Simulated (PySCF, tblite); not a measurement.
**C₄H₇BrOSi₂: geometry, infrared bands and NMR shifts**

What infrared bands and NMR shifts should C₄H₇BrOSi₂ (`C#C[C@@H]1[SiH2]CO[Si@@H]1Br`) show?

Computed with tblite 0.8.0 and PySCF 2.14.0, with density-fitted response routines of our own, on a single molecule in the gas phase. Atoms are numbered from 0 throughout.

## (1) The molecule as given

15 atoms, charge 0, multiplicity 1; geometry from: force field or distance geometry start.

Bonds of the start (Å): C0–C1 1.21, C1–C2 1.47, C2–Si3 1.91, Si3–C4 1.89, C4–O5 1.43, O5–Si6 1.69, Si6–Br7 2.21, Si6–C2 1.91, C0–H8 1.06, C2–H9 1.09, Si3–H10 1.48, Si3–H11 1.50, C4–H12 1.10, C4–H13 1.09, Si6–H14 1.49.

## (2) Relaxing the molecule with GFN2-xTB

What the job is given:

```
{"job": {"kind": "relax", "xc": "GFN2-xTB", "basis": "xTB"}, "charge": 0, "multiplicity": 1}
C      3.015400     0.949400    -0.658100
C      2.009300     0.527300    -0.144200
C      0.819300    -0.009400     0.521400
Si    -0.171800    -1.280400    -0.503600
C     -1.959200    -0.902500    -0.010700
O     -2.093900     0.348200     0.674100
Si    -0.639500     1.197700     0.766200
Br    -0.679500     2.763700    -0.799400
H      3.889900     1.333400    -1.123200
H      1.058500    -0.453900     1.490000
H      0.024600    -1.091600    -1.957700
H      0.206100    -2.677800    -0.112200
H     -2.598300    -0.866400    -0.900200
H     -2.341000    -1.687900     0.636500
H     -0.544400     1.858300     2.099200
```

The run is started by

```
$ OMP_NUM_THREADS=1 python probes_run.py task.json out
```

This one command runs all jobs of the session in turn.

Standard output:

```text
step      E/eV     max force
  0    -646.08567    2.111
  1    -646.21324    1.294
  2    -646.26794    2.241
  3    -646.28088    2.527
  4    -646.32439    0.578
  5    -646.34569    0.344
  6    -646.36224    0.408
  7    -646.36676    0.231
  8    -646.37216    0.189
  9    -646.37600    0.287
 10    -646.37916    0.190
 11    -646.38095    0.114
 12    -646.38281    0.140
 13    -646.38487    0.219
 14    -646.38671    0.186
 15    -646.38782    0.089
 16    -646.38835    0.064
 17    -646.38873    0.085
 18    -646.38919    0.080
 19    -646.38967    0.078
 20    -646.39008    0.077
 21    -646.39039    0.054
 22    -646.39063    0.049
 23    -646.39084    0.048
 24    -646.39106    0.037
 25    -646.39129    0.045
 26    -646.39155    0.050
 27    -646.39182    0.052
 28    -646.39213    0.061
 29    -646.39247    0.048
 30    -646.39285    0.060
 31    -646.39320    0.048
 32    -646.39346    0.039
 33    -646.39365    0.035
 34    -646.39384    0.038
 35    -646.39404    0.045
 36    -646.39423    0.034
 37    -646.39438    0.034
 38    -646.39452    0.033
 39    -646.39470    0.034
 40    -646.39491    0.041
 41    -646.39510    0.032
 42    -646.39521    0.023
 43    -646.39527    0.017
 44    -646.39533    0.026
 45    -646.39541    0.032
 46    -646.39550    0.026
 47    -646.39559    0.027
 48    -646.39566    0.023
 49    -646.39572    0.019
 50    -646.39577    0.017
 51    -646.39581    0.018
 52    -646.39585    0.017
 53    -646.39588    0.014
 54    -646.39591    0.016
 55    -646.39594    0.016
 56    -646.39598    0.017
 57    -646.39604    0.017
 58    -646.39608    0.014
 59    -646.39611    0.013
 60    -646.39612    0.014
 61    -646.39615    0.015
 62    -646.39621    0.026
 63    -646.39630    0.033
 64    -646.39638    0.026
 65    -646.39643    0.012
 66    -646.39646    0.010
```

Hardware: 1 thread of Intel Xeon at 2.50GHz, shared host.

The steps of the relaxation: (not every step is listed)

```csv
step,energy from step 0 (eV),largest force (eV/Å)
0,0.0000,2.1108
1,-0.1276,1.2935
2,-0.1823,2.2406
3,-0.1952,2.5271
4,-0.2387,0.5782
5,-0.2600,0.3437
6,-0.2766,0.4084
7,-0.2811,0.2310
8,-0.2865,0.1892
13,-0.2992,0.2195
18,-0.3035,0.0805
23,-0.3052,0.0483
28,-0.3065,0.0612
33,-0.3080,0.0351
38,-0.3089,0.0327
43,-0.3096,0.0173
48,-0.3100,0.0230
53,-0.3102,0.0139
58,-0.3104,0.0136
61,-0.3105,0.0154
62,-0.3105,0.0264
63,-0.3106,0.0328
64,-0.3107,0.0262
65,-0.3108,0.0120
66,-0.3108,0.0103
```

Close pairs (by a distance rule), those that changed most:

```csv
bond,before (Å),after (Å),change (Å)
O5–Si6,1.687,1.615,-0.072
Si6–H14,1.491,1.448,-0.043
Si3–H11,1.500,1.461,-0.038
Si3–C4,1.892,1.923,+0.031
C1–C2,1.465,1.437,-0.028
Si3–H10,1.479,1.462,-0.018
C4–O5,1.432,1.417,-0.015
C0–H8,1.062,1.048,-0.014
```

The next job starts from the end point, and lists it.

## (3) Vibrational analysis with GFN2-xTB

What the job is given:

```
{"job": {"kind": "ir", "xc": "GFN2-xTB", "basis": "xTB"}, "charge": 0, "multiplicity": 1}
C      2.924266     0.976578    -0.658875
C      1.968630     0.486889    -0.128928
C      0.780580    -0.039883     0.483963
Si    -0.130511    -1.375008    -0.548141
C     -1.920254    -0.917659    -0.012474
O     -1.950767     0.393970     0.523292
Si    -0.603870     1.247915     0.778008
Br    -0.479152     2.884127    -0.702101
H      3.770734     1.392119    -1.116255
H      1.054491    -0.461885     1.456731
H      0.040346    -1.143304    -1.981222
H      0.179837    -2.738669    -0.123781
H     -2.626080    -0.945534    -0.846030
H     -2.307477    -1.591002     0.758337
H     -0.705188     1.839335     2.095564
```

Standard output:

```text
mode    cm-1     km/mol
  1      30.2      1.98
  2      64.1      1.18
  3      82.0      2.17
  4     126.2      1.40
  5     162.9     10.57
  6     196.9      6.16
  7     305.0      8.60
  8     359.2      2.21
  9     388.6      4.08
 10     409.6     33.61
 11     448.5     15.87
 12     478.9     49.19
 13     519.7     10.47
 14     569.6     75.59
 15     622.2    127.92
 16     627.0     31.67
 17     644.9     92.13
 18     668.6     30.19
 19     705.8    186.24
 20     720.9    144.89
 21     749.9    183.00
 22     762.7    142.46
 23     788.2    124.70
 24     820.2    194.45
 25    1023.7     33.83
 26    1050.1     37.16
 27    1097.0    160.46
 28    1178.9      6.53
 29    1188.5     53.93
 30    1267.3     12.70
 31    1473.8      3.85
 32    2283.5     36.51
 33    2290.5    395.79
 34    2294.3    244.97
 35    2394.9    290.20
 36    2907.4     18.85
 37    2918.3     55.80
 38    2949.2     21.58
 39    3406.0     10.00
```

Hardware: 1 thread of Intel Xeon at 2.50GHz, shared host.

The strongest bands and the atoms that carry them (share of the mass-weighted mode):

```csv
cm⁻¹,km/mol,atoms
706,186.2,"H14 39 %, C2 19 %"
721,144.9,"C4 32 %, Si3 28 %, H13 12 %"
750,183.0,"H10 47 %, H11 32 %"
820,194.4,"O5 35 %, Si6 34 %, C4 14 %"
1097,160.5,"O5 53 %, C4 40 %"
2290,395.8,H11 95 %
2294,245.0,H10 95 %
2395,290.2,H14 97 %
```

## (4) Shielding tensors: PBE0/pcSseg-1

The job, as its differences from that of step 3:

```diff
@@ -1,2 +1,2 @@
-{"job": {"kind": "ir", "xc": "GFN2-xTB", "basis": "xTB"}, "charge": 0, "multiplicity": 1}
+{"job": {"kind": "nmr", "xc": "PBE0", "basis": "pcSseg-1"}, "charge": 0, "multiplicity": 1}
 C      2.924266     0.976578    -0.658875
```

Method: GIAO PBE0/pcSseg-1 NMR shielding, non-relativistic, gas phase.

Standard output:

```text
coarse grid: 63360 points
cycle   1  E = -3383.7667076370  dE = -7.450e-02  |g| = 9.930e-01  |ddm| = 3.974e+00
cycle   2  E = -3383.6313733530  dE =  1.353e-01  |g| = 1.173e+00  |ddm| = 2.029e+00
cycle   3  E = -3383.8658822987  dE = -2.345e-01  |g| = 3.159e-01  |ddm| = 1.616e+00
cycle   4  E = -3383.8825490279  dE = -1.667e-02  |g| = 7.620e-02  |ddm| = 3.300e-01
cycle   5  E = -3383.8834977670  dE = -9.487e-04  |g| = 4.410e-02  |ddm| = 9.412e-02
cycle   6  E = -3383.8839398827  dE = -4.421e-04  |g| = 1.214e-02  |ddm| = 3.927e-02
cycle   7  E = -3383.8839780485  dE = -3.817e-05  |g| = 1.714e-03  |ddm| = 1.232e-02
cycle   8  E = -3383.8839785463  dE = -4.978e-07  |g| = 5.125e-04  |ddm| = 2.205e-03
final grid: 130576 points
cycle   9  E = -3383.8839415868  dE = -3.916e-08  |g| = 6.133e-04  |ddm| = 2.674e-03
cycle  10  E = -3383.8839415646  dE =  2.218e-08  |g| = 7.157e-04  |ddm| = 1.458e-03
cycle  11  E = -3383.8839416600  dE = -9.539e-08  |g| = 2.828e-05  |ddm| = 7.584e-04
cycle  12  E = -3383.8839416602  dE = -1.965e-10  |g| = 1.296e-05  |ddm| = 4.327e-05
converged SCF energy = -3383.8839416602

GIAO shielding tensors (ppm)
atom      isotropic    diamagn.    paramagn.     s11        s22        s33       span
  0 C      113.290     258.032    -144.742     35.742     45.537    258.592    222.849
  1 C      103.596     255.599    -152.004      8.141     11.313    291.332    283.191
  2 C      181.810     259.624     -77.814    166.042    179.998    199.391     33.349
  3 Si     379.069     879.855    -500.786    341.390    371.691    424.125     82.734
  4 C      131.038     248.465    -117.427     88.607    112.184    192.322    103.715
  5 O      279.379     394.658    -115.279    197.054    305.490    335.592    138.537
  6 Si     328.029     877.815    -549.786    285.050    319.874    379.165     94.115
  7 Br    2514.125    3125.800    -611.675   2192.631   2546.206   2803.539    610.907
  8 H       30.381      34.230      -3.850     24.397     25.265     41.479     17.082
  9 H       29.830      29.734       0.096     24.436     27.657     37.396     12.959
 10 H       27.209      29.004      -1.795     24.420     25.108     32.099      7.679
 11 H       27.232      28.694      -1.461     23.788     24.476     33.433      9.645
 12 H       27.329      28.483      -1.154     22.741     25.558     33.686     10.945
 13 H       27.711      28.624      -0.914     22.183     25.893     35.056     12.873
 14 H       25.953      27.563      -1.610     21.467     23.462     32.930     11.463
```

Wall time 2 min (1 thread of Intel Xeon at 2.50GHz, shared host); peak memory 1 GiB.

Shifts follow as δ = σ(reference) − σ, with reference shieldings (ppm) from runs at the same level and on the same kind of geometry: 1H TMS 31.72, 13C TMS 186.9, 29Si TMS 349.2, 17O H2O 336.1, 79Br HBr 2622. The references are single molecules in the gas phase, so shifts against H2O, NH3, PH3, H3PO4 or CFCl3 are not on the usual liquid scales and can be off by tens of ppm.

```csv
atoms,environment,σ (ppm),δ (ppm),δ scaled to CDCl3
C1,alkyne carbon,103.6,83.3,79.4
C0,terminal alkyne carbon,113.3,73.6,70.0
C4,sp3 CH2 bonded to O and Si,131.0,55.9,52.6
C2,propargylic sp3 CH bonded to 2 Si,181.8,5.1,3.1
H14,"hydrogen on a silicon bonded to C, Br, O, in a 5-membered ring",25.95,5.76,–
H10,"hydrogen on a silicon bonded to 2 C, in a 5-membered ring",27.21,4.51,–
H11,"hydrogen on a silicon bonded to 2 C, in a 5-membered ring",27.23,4.48,–
H12,hydrogen on an sp3 CH2 bonded to O and Si,27.33,4.39,4.24
H13,hydrogen on an sp3 CH2 bonded to O and Si,27.71,4.01,3.88
H9,hydrogen on a propargylic sp3 CH bonded to 2 Si,29.83,1.89,1.88
H8,hydrogen on a terminal alkyne carbon,30.38,1.34,1.37
Si6,"silicon bonded to C, Br, O, H, in a 5-membered ring",328.0,21.1,–
Si3,"silicon bonded to 2 C, 2 H, in a 5-membered ring",379.1,-29.9,–
O5,"oxygen bonded to C, Si, in a 5-membered ring",279.4,56.7,–
Br7,bromine bonded to Si,2514,108,–
```

The scaled column applies a straight-line fit of computed shieldings to shifts measured in CDCl3, with any fitted terms for Cl, Br or S neighbours (root-mean-square error 0.16 ppm for H, 1.9 ppm for C).

Charges from the same density, by scheme (e):

```csv
atoms,Mulliken,IAO,Hirshfeld,ESP fit
C0,-0.37,-0.27,-0.13,-0.36
C1,0.31,-0.03,-0.06,-0.22
C2,-0.87,-0.68,-0.18,0.15
Si3,0.65,0.76,0.36,0.34
C4,-0.21,-0.33,-0.08,-0.10
O5,-0.61,-0.63,-0.23,-0.34
Si6,1.09,1.08,0.40,0.24
Br7,-0.36,-0.26,-0.11,-0.11
```

Mayer bond orders: C0–C1 2.49, C1–C2 1.04, C2–Si3 0.84, Si3–C4 0.91, C4–O5 0.85, O5–Si6 1.03, Si6–Br7 0.96, Si6–C2 0.82.

Ring of atoms C2, Si3, C4, O5, Si6: NICS(0) -5.0, NICS(1) -3.0, NICS(1)zz -2.1 ppm (means of both faces).

## (5) Results

| quantity | value |
| --- | --- |
| strongest single infrared mode (GFN2-xTB) | 2290 cm⁻¹, 396 km/mol |
| zero-point energy (GFN2-xTB) | 58.6 kcal/mol |
| 13C shifts against TMS (PBE0/pcSseg-1) | 83.3, 73.6, 55.9, 5.1 ppm |
| 1H shifts against TMS (PBE0/pcSseg-1) | 5.76, 4.51, 4.48, 4.39, 4.01, 1.89, 1.34 ppm |
| 29Si shifts against TMS (PBE0/pcSseg-1) | 21.1, -29.9 ppm |
| 17O shifts against H2O (PBE0/pcSseg-1) | 56.7 ppm |
| 79Br shifts against HBr (PBE0/pcSseg-1) | 108 ppm |

What this shows: Relaxing lowered the energy by 0.311 eV in 66 steps; the close pair that moved most is O5–Si6, from 1.687 to 1.615 Å. All 39 modes are real, so the xTB geometry is a minimum. GFN2-xTB is a fitted tight-binding method: band positions and strengths are rough. Its intensities can rank the bands wrongly. At PBE0/pcSseg-1: Shielding is most anisotropic at Br7 (span 611 ppm, paramagnetic term -612 ppm). Spin-orbit coupling is left out, which matters for shieldings and couplings at and beside the heavy atoms.
